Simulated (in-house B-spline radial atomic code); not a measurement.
**Es²⁺: a fraction of an electron removed from 4f**

Aim: the energy of Es²⁺ as a fraction of an electron is removed from 4f, to see how far it bends away from a straight line.

The numbers are computed with in-house B-spline radial atomic code version 1 (scalar-relativistic (spin-free one-electron X2C) TPSS, spin-polarised, spherical fractional occupations, Fermi nucleus, basis-set limit), except any that are marked as measured or tabulated.

**1. What is computed**

- element: einsteinium (Z = 99)
- charge: +2
- electrons: 97
- configuration: [Rn] 5f11
- Hamiltonian: scalar-relativistic (X2C)
- nucleus: Fermi, rms radius 5.850 fm

Outer shells as boxes (Hund's rule):

[Rn] 5f11
```
[Rn] core
5f [↑↓][↑↓][↑↓][↑↓][↑ ][↑ ][↑ ]
```

Where spins are not typed, each open shell is filled with up spins first.

**2. The start, at fraction 0**

Input settings:

```ini
Z = 99
electrons = 97.0
configuration = [Rn] 5f11
hamiltonian = x2c
method = tpss,tpss
spin_polarised = True
nucleus = fermi
rms_radius = 5.850476623640732
mass_number = 252
atomic_mass = 252.082979173
speed_of_light = 137.035999084
```

The program writes no log. Results of the run, from its result record (rounded, main fields):

```text
{
  "status": "converged",
  "scf [iteration, energy, orbital gradient]": [
    [1, -33839.3320856, 0.144],
    [2, -33839.3377618, 0.00254],
    [3, -33839.3378244, 0.000811],
    [4, -33839.3378354, 0.000412],
    [5, -33839.3378263, 0.000534],
    [6, -33839.3378381, 0.000118],
    [7, -33839.3378387, 2.15e-05],
    [8, -33839.3378387, 2.75e-06],
    [9, -33839.3378387, 1.3e-06],
    [10, -33839.3378387, 1.97e-07]
  ],
  "energy [hartree]": {"total": -33839.3378387, "kinetic": 43315.3950827, "nuclear": -89091.9171614, "coulomb": 12494.9876571, "xc": -557.803417155},
  "orbitals [hartree, bohr; first row names the columns]": [
    ["name", "occ", "eps", "<r>", "<r^2>", "<1/r>", "r_max"],
    ["1s up", 1.0, -5085.1002, 0.011207, 0.0001845, 166.89, 0.0059477],
    ["1s down", 1.0, -5085.1002, 0.011207, 0.0001845, 166.89, 0.0059477],
    ["2s up", 1.0, -978.32796, 0.050022, 0.0030434, 40.458, 0.042707],
    ["2s down", 1.0, -978.32786, 0.050022, 0.0030434, 40.458, 0.042707],
    ["2p up", 3.0, -798.5453, 0.047743, 0.002817, 27.424, 0.036544],
    ["2p down", 3.0, -798.5451, 0.047743, 0.002817, 27.424, 0.036544],
    ["3s up", 1.0, -253.18061, 0.1314, 0.019939, 14.053, 0.12239],
    ["3s down", 1.0, -253.16735, 0.1314, 0.019937, 14.054, 0.12239],
    ["3p up", 3.0, -203.86194, 0.13672, 0.021823, 10.668, 0.12612],
    ["3p down", 3.0, -203.84711, 0.13671, 0.021821, 10.669, 0.12612],
    ["3d up", 5.0, -162.19371, 0.12613, 0.018595, 9.4948, 0.10401],
    ["3d down", 5.0, -162.18159, 0.12612, 0.018593, 9.4952, 0.10401],
    ["4s up", 1.0, -67.600156, 0.28391, 0.091162, 5.8745, 0.27192],
    ["4s down", 1.0, -67.591703, 0.28393, 0.091174, 5.8735, 0.27193],
    ["4p up", 3.0, -51.422728, 0.30733, 0.10742, 4.7158, 0.29239],
    ["4p down", 3.0, -51.416474, 0.30735, 0.10743, 4.7153, 0.29241],
    ["4d up", 5.0, -35.731233, 0.31973, 0.11762, 4.1612, 0.29646],
    ["4d down", 5.0, -35.723707, 0.31973, 0.11761, 4.161, 0.29648],
    ["5s up", 1.0, -15.841202, 0.57992, 0.37612, 2.602, 0.55526],
    ["5s down", 1.0, -15.80149, 0.57932, 0.37536, 2.606, 0.55494],
    ["5p up", 3.0, -10.662759, 0.65308, 0.47884, 2.1261, 0.61731],
    ["5p down", 3.0, -10.608984, 0.65222, 0.47766, 2.1301, 0.6167],
    ["4f up", 7.0, -20.320928, 0.31042, 0.112, 3.8021, 0.25388],
    ["4f down", 7.0, -20.306685, 0.31039, 0.11196, 3.802, 0.25394],
    ["5d up", 5.0, -5.3790963, 0.75977, 0.65578, 1.7577, 0.69214],
    ["5d down", 5.0, -5.3112854, 0.75887, 0.65453, 1.7611, 0.69097],
    ["6s up", 1.0, -2.6780771, 1.2809, 1.835, 1.0665, 1.1681],
    ["6s down", 1.0, -2.6171226, 1.2877, 1.855, 1.0595, 1.171],
    ["6p up", 3.0, -1.4699726, 1.6038, 2.8975, 0.80877, 1.4099],
    ["6p down", 3.0, -1.4276758, 1.6188, 2.9536, 0.79987, 1.4175],
    ["5f up", 7.0, -0.71809592, 1.1365, 1.5942, 1.1822, 0.84755],
    ["5f down", 4.0, -0.65096282, 1.1578, 1.6716, 1.1693, 0.84748]
  ],
  "sum_r [bohr^k]": {"-1": 956.6687, "1": 50.19982, "2": 53.21268}
}
```

Wall time 0.5 s (1 thread, shared host).

Meta-GGA runs start from a PBE run whose iterations are not counted.

**3. 0.12 electron removed from 4f**

Changes to the settings of step 2:

```diff
@@ -1,4 +1,4 @@
 Z = 99
-electrons = 97.0
-configuration = [Rn] 5f11
+electrons = 96.88
+configuration = [Xe] 4f13.88 5d10 5f11 6s2 6p6
 hamiltonian = x2c
```

Main fields:

```text
{
  "status": "converged",
  "iterations": 10,
  "energy [hartree]": {"total": -33836.8913019, "kinetic": 43313.3971201, "nuclear": -89074.0153859, "coulomb": 12481.2862349, "xc": -557.559271053},
  "orbitals [hartree, bohr; first row names the columns]": [
    ["name", "occ", "eps", "<r>"],
    ["1s up", 1.0, -5085.2838, 0.011207],
    ["1s down", 1.0, -5085.2838, 0.011207],
    ["2s up", 1.0, -978.52063, 0.050023],
    ["2s down", 1.0, -978.52042, 0.050022],
    ["2p up", 3.0, -798.73747, 0.047743],
    ["2p down", 3.0, -798.73713, 0.047743],
    ["3s up", 1.0, -253.38581, 0.1314],
    ["3s down", 1.0, -253.36749, 0.1314],
    ["3p up", 3.0, -204.06694, 0.13671],
    ["3p down", 3.0, -204.04629, 0.13671],
    ["3d up", 5.0, -162.39825, 0.12613],
    ["3d down", 5.0, -162.38135, 0.12612],
    ["4s up", 1.0, -67.777239, 0.28383],
    ["4s down", 1.0, -67.760066, 0.28385],
    ["4p up", 3.0, -51.592058, 0.30721],
    ["4p down", 3.0, -51.577715, 0.30723],
    ["4d up", 5.0, -35.896832, 0.31954],
    ["4d down", 5.0, -35.881355, 0.31954],
    ["5s up", 1.0, -15.944086, 0.57937],
    ["5s down", 1.0, -15.901194, 0.57882],
    ["5p up", 3.0, -10.756099, 0.65231],
    ["5p down", 3.0, -10.69996, 0.65151],
    ["4f up", 7.0, -20.492564, 0.31008],
    ["4f down", 6.88, -20.469221, 0.31008],
    ["5d up", 5.0, -5.4629693, 0.7584],
    ["5d down", 5.0, -5.3934124, 0.75759],
    ["5f up", 7.0, -0.78626042, 1.1248],
    ["5f down", 4.0, -0.71794815, 1.1447],
    ["6s up", 1.0, -2.7404915, 1.2782],
    ["6s down", 1.0, -2.6790801, 1.285],
    ["6p up", 3.0, -1.5261453, 1.5971],
    ["6p down", 3.0, -1.483721, 1.6119]
  ],
  "sum_r [bohr^k]": {"-1": 956.4885, "1": 49.95549, "2": 52.5349},
  "energy_minus_base [hartree]": 2.44653679
}
```

It took 0.41 s on 1 thread, shared host.

energy_minus_base is the energy less that of the reference run.

**4. 0.24 electron removed from 4f**

Changes to the settings of step 3:

```diff
@@ -1,4 +1,4 @@
 Z = 99
-electrons = 96.88
-configuration = [Xe] 4f13.88 5d10 5f11 6s2 6p6
+electrons = 96.76
+configuration = [Xe] 4f13.76 5d10 5f11 6s2 6p6
 hamiltonian = x2c
```

Main fields:

```text
{
  "status": "converged",
  "iterations": 10,
  "energy [hartree]": {"total": -33834.4251576, "kinetic": 43311.3828482, "nuclear": -89055.9398463, "coulomb": 12467.4451561, "xc": -557.313315681},
  "orbitals [hartree, bohr; first row names the columns]": [
    ["name", "occ", "eps", "<r>"],
    ["1s up", 1.0, -5085.4692, 0.011207],
    ["1s down", 1.0, -5085.4692, 0.011207],
    ["2s up", 1.0, -978.71514, 0.050023],
    ["2s down", 1.0, -978.71482, 0.050023],
    ["2p up", 3.0, -798.93148, 0.047743],
    ["2p down", 3.0, -798.93099, 0.047743],
    ["3s up", 1.0, -253.59291, 0.1314],
    ["3s down", 1.0, -253.5695, 0.1314],
    ["3p up", 3.0, -204.27383, 0.13671],
    ["3p down", 3.0, -204.24733, 0.1367],
    ["3d up", 5.0, -162.60467, 0.12613],
    ["3d down", 5.0, -162.58298, 0.12612],
    ["4s up", 1.0, -67.956017, 0.28375],
    ["4s down", 1.0, -67.930083, 0.28378],
    ["4p up", 3.0, -51.76306, 0.30709],
    ["4p down", 3.0, -51.740593, 0.30711],
    ["4d up", 5.0, -36.064113, 0.31934],
    ["4d down", 5.0, -36.040646, 0.31936],
    ["5s up", 1.0, -16.048533, 0.57883],
    ["5s down", 1.0, -16.002457, 0.57831],
    ["5p up", 3.0, -10.850989, 0.65154],
    ["5p down", 3.0, -10.792484, 0.65079],
    ["4f up", 7.0, -20.665961, 0.30974],
    ["4f down", 6.76, -20.633464, 0.30976],
    ["5d up", 5.0, -5.5483727, 0.75702],
    ["5d down", 5.0, -5.4770661, 0.7563],
    ["5f up", 7.0, -0.85594514, 1.1135],
    ["5f down", 4.0, -0.78644718, 1.1324],
    ["6s up", 1.0, -2.8040675, 1.2753],
    ["6s down", 1.0, -2.7422037, 1.2823],
    ["6p up", 3.0, -1.5833129, 1.5903],
    ["6p down", 3.0, -1.5407573, 1.605]
  ],
  "sum_r [bohr^k]": {"-1": 956.3066, "1": 49.71759, "2": 51.88979},
  "energy_minus_base [hartree]": 4.91268111
}
```

It took 0.41 s on 1 thread, shared host.

**5. 0.3 electron removed from 4f**

Changes to the settings of step 4:

```diff
@@ -1,4 +1,4 @@
 Z = 99
-electrons = 96.76
-configuration = [Xe] 4f13.76 5d10 5f11 6s2 6p6
+electrons = 96.7
+configuration = [Xe] 4f13.7 5d10 5f11 6s2 6p6
 hamiltonian = x2c
```

Main fields:

```text
{
  "status": "converged",
  "iterations": 10,
  "energy [hartree]": {"total": -33833.1846696, "kinetic": 43310.3694911, "nuclear": -89046.8390497, "coulomb": 12460.474583, "xc": -557.189694086},
  "orbitals [hartree, bohr; first row names the columns]": [
    ["name", "occ", "eps", "<r>"],
    ["1s up", 1.0, -5085.5626, 0.011207],
    ["1s down", 1.0, -5085.5626, 0.011207],
    ["2s up", 1.0, -978.81307, 0.050023],
    ["2s down", 1.0, -978.81269, 0.050023],
    ["2p up", 3.0, -799.02915, 0.047744],
    ["2p down", 3.0, -799.02859, 0.047743],
    ["3s up", 1.0, -253.69714, 0.1314],
    ["3s down", 1.0, -253.67118, 0.1314],
    ["3p up", 3.0, -204.37796, 0.13671],
    ["3p down", 3.0, -204.34852, 0.1367],
    ["3d up", 5.0, -162.70857, 0.12613],
    ["3d down", 5.0, -162.68447, 0.12611],
    ["4s up", 1.0, -68.046018, 0.28371],
    ["4s down", 1.0, -68.015688, 0.28374],
    ["4p up", 3.0, -51.849164, 0.30702],
    ["4p down", 3.0, -51.822621, 0.30705],
    ["4d up", 5.0, -36.14836, 0.31924],
    ["4d down", 5.0, -36.120884, 0.31927],
    ["5s up", 1.0, -16.101319, 0.57855],
    ["5s down", 1.0, -16.053649, 0.57806],
    ["5p up", 3.0, -10.898992, 0.65116],
    ["5p down", 3.0, -10.839303, 0.65043],
    ["4f up", 7.0, -20.753297, 0.30957],
    ["4f down", 6.7, -20.716203, 0.30961],
    ["5d up", 5.0, -5.5916244, 0.75633],
    ["5d down", 5.0, -5.5194417, 0.75565],
    ["5f up", 7.0, -0.89133698, 1.1081],
    ["5f down", 4.0, -0.82124356, 1.1264],
    ["6s up", 1.0, -2.8362703, 1.2739],
    ["6s down", 1.0, -2.7741818, 1.2809],
    ["6p up", 3.0, -1.612253, 1.5869],
    ["6p down", 3.0, -1.5696302, 1.6016]
  ],
  "sum_r [bohr^k]": {"-1": 956.215, "1": 49.60087, "2": 51.57826},
  "energy_minus_base [hartree]": 6.15316905
}
```

It took 0.41 s on 1 thread, shared host.

**6. 0.42 electron removed from 4f**

Changes to the settings of step 5:

```diff
@@ -1,4 +1,4 @@
 Z = 99
-electrons = 96.7
-configuration = [Xe] 4f13.7 5d10 5f11 6s2 6p6
+electrons = 96.58
+configuration = [Xe] 4f13.58 5d10 5f11 6s2 6p6
 hamiltonian = x2c
```

Main fields:

```text
{
  "status": "converged",
  "iterations": 10,
  "energy [hartree]": {"total": -33830.688741, "kinetic": 43308.3301367, "nuclear": -89028.5151669, "coulomb": 12446.4375141, "xc": -556.941224931},
  "orbitals [hartree, bohr; first row names the columns]": [
    ["name", "occ", "eps", "<r>"],
    ["1s up", 1.0, -5085.7506, 0.011207],
    ["1s down", 1.0, -5085.7506, 0.011207],
    ["2s up", 1.0, -979.01021, 0.050023],
    ["2s down", 1.0, -979.00972, 0.050023],
    ["2p up", 3.0, -799.22579, 0.047744],
    ["2p down", 3.0, -799.22509, 0.047744],
    ["3s up", 1.0, -253.90694, 0.1314],
    ["3s down", 1.0, -253.87585, 0.13139],
    ["3p up", 3.0, -204.58754, 0.13671],
    ["3p down", 3.0, -204.55221, 0.1367],
    ["3d up", 5.0, -162.9177, 0.12613],
    ["3d down", 5.0, -162.88876, 0.12611],
    ["4s up", 1.0, -68.227202, 0.28363],
    ["4s down", 1.0, -68.18805, 0.28367],
    ["4p up", 3.0, -52.022539, 0.3069],
    ["4p down", 3.0, -51.987815, 0.30694],
    ["4d up", 5.0, -36.318027, 0.31905],
    ["4d down", 5.0, -36.282504, 0.31909],
    ["5s up", 1.0, -16.207972, 0.57801],
    ["5s down", 1.0, -16.157111, 0.57756],
    ["5p up", 3.0, -10.996069, 0.65039],
    ["5p down", 3.0, -10.934009, 0.64972],
    ["4f up", 7.0, -20.929201, 0.30923],
    ["4f down", 6.58, -20.882871, 0.30929],
    ["5d up", 5.0, -5.6791855, 0.75496],
    ["5d down", 5.0, -5.6052485, 0.75436],
    ["5f up", 7.0, -0.96318325, 1.0976],
    ["5f down", 4.0, -0.89189334, 1.115],
    ["6s up", 1.0, -2.9014687, 1.271],
    ["6s down", 1.0, -2.8389338, 1.2781],
    ["6p up", 3.0, -1.6708163, 1.5801],
    ["6p down", 3.0, -1.6280559, 1.5947]
  ],
  "sum_r [bohr^k]": {"-1": 956.0306, "1": 49.37155, "2": 50.97524},
  "energy_minus_base [hartree]": 8.6490977
}
```

Wall time 0.41 s (1 thread, shared host).

**7. 0.5 electron removed from 4f**

Changes to the settings of step 6:

```diff
@@ -1,4 +1,4 @@
 Z = 99
-electrons = 96.58
-configuration = [Xe] 4f13.58 5d10 5f11 6s2 6p6
+electrons = 96.5
+configuration = [Xe] 4f13.5 5d10 5f11 6s2 6p6
 hamiltonian = x2c
```

Main fields:

```text
{
  "status": "converged",
  "iterations": 10,
  "energy [hartree]": {"total": -33829.0136371, "kinetic": 43306.9610833, "nuclear": -89016.2108313, "coulomb": 12437.0108178, "xc": -556.774706839},
  "orbitals [hartree, bohr; first row names the columns]": [
    ["name", "occ", "eps", "<r>"],
    ["1s up", 1.0, -5085.8768, 0.011207],
    ["1s down", 1.0, -5085.8768, 0.011207],
    ["2s up", 1.0, -979.14258, 0.050023],
    ["2s down", 1.0, -979.14201, 0.050023],
    ["2p up", 3.0, -799.35781, 0.047744],
    ["2p down", 3.0, -799.35702, 0.047744],
    ["3s up", 1.0, -254.04777, 0.1314],
    ["3s down", 1.0, -254.01324, 0.13139],
    ["3p up", 3.0, -204.72822, 0.13671],
    ["3p down", 3.0, -204.68894, 0.1367],
    ["3d up", 5.0, -163.05808, 0.12613],
    ["3d down", 5.0, -163.0259, 0.12611],
    ["4s up", 1.0, -68.348842, 0.28357],
    ["4s down", 1.0, -68.303787, 0.28361],
    ["4p up", 3.0, -52.13896, 0.30682],
    ["4p down", 3.0, -52.098763, 0.30686],
    ["4d up", 5.0, -36.431982, 0.31892],
    ["4d down", 5.0, -36.391074, 0.31896],
    ["5s up", 1.0, -16.27985, 0.57764],
    ["5s down", 1.0, -16.226859, 0.57722],
    ["5p up", 3.0, -11.061556, 0.64988],
    ["5p down", 3.0, -10.997914, 0.64924],
    ["4f up", 7.0, -21.047359, 0.309],
    ["4f down", 6.5, -20.994842, 0.30909],
    ["5d up", 5.0, -5.7383185, 0.75404],
    ["5d down", 5.0, -5.6632106, 0.7535],
    ["5f up", 7.0, -1.0118469, 1.0908],
    ["5f down", 4.0, -0.93975495, 1.1077],
    ["6s up", 1.0, -2.9455007, 1.269],
    ["6s down", 1.0, -2.88267, 1.2762],
    ["6p up", 3.0, -1.7103479, 1.5756],
    ["6p down", 3.0, -1.6674933, 1.5901]
  ],
  "sum_r [bohr^k]": {"-1": 955.9067, "1": 49.22155, "2": 50.58694},
  "energy_minus_base [hartree]": 10.3242016
}
```

Wall time 0.41 s (1 thread, shared host).

**8. 0.54 electron removed from 4f**

Changes to the settings of step 7:

```diff
@@ -1,4 +1,4 @@
 Z = 99
-electrons = 96.5
-configuration = [Xe] 4f13.5 5d10 5f11 6s2 6p6
+electrons = 96.46000000000001
+configuration = [Xe] 4f13.46 5d10 5f11 6s2 6p6
 hamiltonian = x2c
```

Main fields:

```text
{
  "status": "converged",
  "iterations": 10,
  "energy [hartree]": {"total": -33828.1727192, "kinetic": 43306.2736794, "nuclear": -89010.0326942, "coulomb": 12432.2774911, "xc": -556.691195517},
  "orbitals [hartree, bohr; first row names the columns]": [
    ["name", "occ", "eps", "<r>"],
    ["1s up", 1.0, -5085.9401, 0.011207],
    ["1s down", 1.0, -5085.9402, 0.011207],
    ["2s up", 1.0, -979.20904, 0.050023],
    ["2s down", 1.0, -979.20843, 0.050023],
    ["2p up", 3.0, -799.4241, 0.047744],
    ["2p down", 3.0, -799.42326, 0.047744],
    ["3s up", 1.0, -254.11846, 0.13141],
    ["3s down", 1.0, -254.08221, 0.13139],
    ["3p up", 3.0, -204.79885, 0.13671],
    ["3p down", 3.0, -204.75758, 0.1367],
    ["3d up", 5.0, -163.12855, 0.12613],
    ["3d down", 5.0, -163.09474, 0.12611],
    ["4s up", 1.0, -68.409911, 0.28355],
    ["4s down", 1.0, -68.361898, 0.28359],
    ["4p up", 3.0, -52.197417, 0.30678],
    ["4p down", 3.0, -52.154476, 0.30682],
    ["4d up", 5.0, -36.489207, 0.31885],
    ["4d down", 5.0, -36.445599, 0.3189],
    ["5s up", 1.0, -16.316016, 0.57746],
    ["5s down", 1.0, -16.261959, 0.57706],
    ["5p up", 3.0, -11.094524, 0.64962],
    ["5p down", 3.0, -11.030091, 0.649],
    ["4f up", 7.0, -21.106698, 0.30889],
    ["4f down", 6.46, -21.051078, 0.30898],
    ["5d up", 5.0, -5.7681064, 0.75358],
    ["5d down", 5.0, -5.6924126, 0.75307],
    ["5f up", 7.0, -1.0364031, 1.0875],
    ["5f down", 4.0, -0.96390885, 1.1041],
    ["6s up", 1.0, -2.9676812, 1.268],
    ["6s down", 1.0, -2.9047033, 1.2752],
    ["6p up", 3.0, -1.7302563, 1.5734],
    ["6p down", 3.0, -1.6873538, 1.5878]
  ],
  "sum_r [bohr^k]": {"-1": 955.8446, "1": 49.14737, "2": 50.39664},
  "energy_minus_base [hartree]": 11.1651195
}
```

Run time: 0.41 s. Hardware: 1 thread, shared host.

**9. 0.66 electron removed from 4f**

Changes to the settings of step 8:

```diff
@@ -1,4 +1,4 @@
 Z = 99
-electrons = 96.46000000000001
-configuration = [Xe] 4f13.46 5d10 5f11 6s2 6p6
+electrons = 96.34
+configuration = [Xe] 4f13.34 5d10 5f11 6s2 6p6
 hamiltonian = x2c
```

Main fields:

```text
{
  "status": "converged",
  "iterations": 10,
  "energy [hartree]": {"total": -33825.6364231, "kinetic": 43304.1998359, "nuclear": -88991.3964328, "coulomb": 12417.9998608, "xc": -556.439686881},
  "orbitals [hartree, bohr; first row names the columns]": [
    ["name", "occ", "eps", "<r>"],
    ["1s up", 1.0, -5086.1313, 0.011207],
    ["1s down", 1.0, -5086.1313, 0.011207],
    ["2s up", 1.0, -979.4095, 0.050024],
    ["2s down", 1.0, -979.40877, 0.050024],
    ["2p up", 3.0, -799.62405, 0.047745],
    ["2p down", 3.0, -799.62305, 0.047744],
    ["3s up", 1.0, -254.33166, 0.13141],
    ["3s down", 1.0, -254.29023, 0.13139],
    ["3p up", 3.0, -205.01182, 0.13671],
    ["3p down", 3.0, -204.96459, 0.13669],
    ["3d up", 5.0, -163.34107, 0.12613],
    ["3d down", 5.0, -163.30237, 0.12611],
    ["4s up", 1.0, -68.594093, 0.28346],
    ["4s down", 1.0, -68.537177, 0.28351],
    ["4p up", 3.0, -52.373745, 0.30665],
    ["4p down", 3.0, -52.32255, 0.3067],
    ["4d up", 5.0, -36.661846, 0.31865],
    ["4d down", 5.0, -36.610115, 0.31872],
    ["5s up", 1.0, -16.425396, 0.57692],
    ["5s down", 1.0, -16.368139, 0.57655],
    ["5p up", 3.0, -11.194302, 0.64885],
    ["5p down", 3.0, -11.127494, 0.64828],
    ["4f up", 7.0, -21.285734, 0.30855],
    ["4f down", 6.34, -21.22077, 0.30867],
    ["5d up", 5.0, -5.8583332, 0.7522],
    ["5d down", 5.0, -5.7808798, 0.75177],
    ["5f up", 7.0, -1.1109501, 1.0778],
    ["5f down", 4.0, -1.037243, 1.0937],
    ["6s up", 1.0, -3.0348618, 1.2651],
    ["6s down", 1.0, -2.9714437, 1.2724],
    ["6p up", 3.0, -1.7905365, 1.5666],
    ["6p down", 3.0, -1.7474874, 1.5809]
  ],
  "sum_r [bohr^k]": {"-1": 955.657, "1": 48.92794, "2": 49.84013},
  "energy_minus_base [hartree]": 13.7014156
}
```

It took 0.4 s on 1 thread, shared host.

(Part 1 of 2 ends here.)
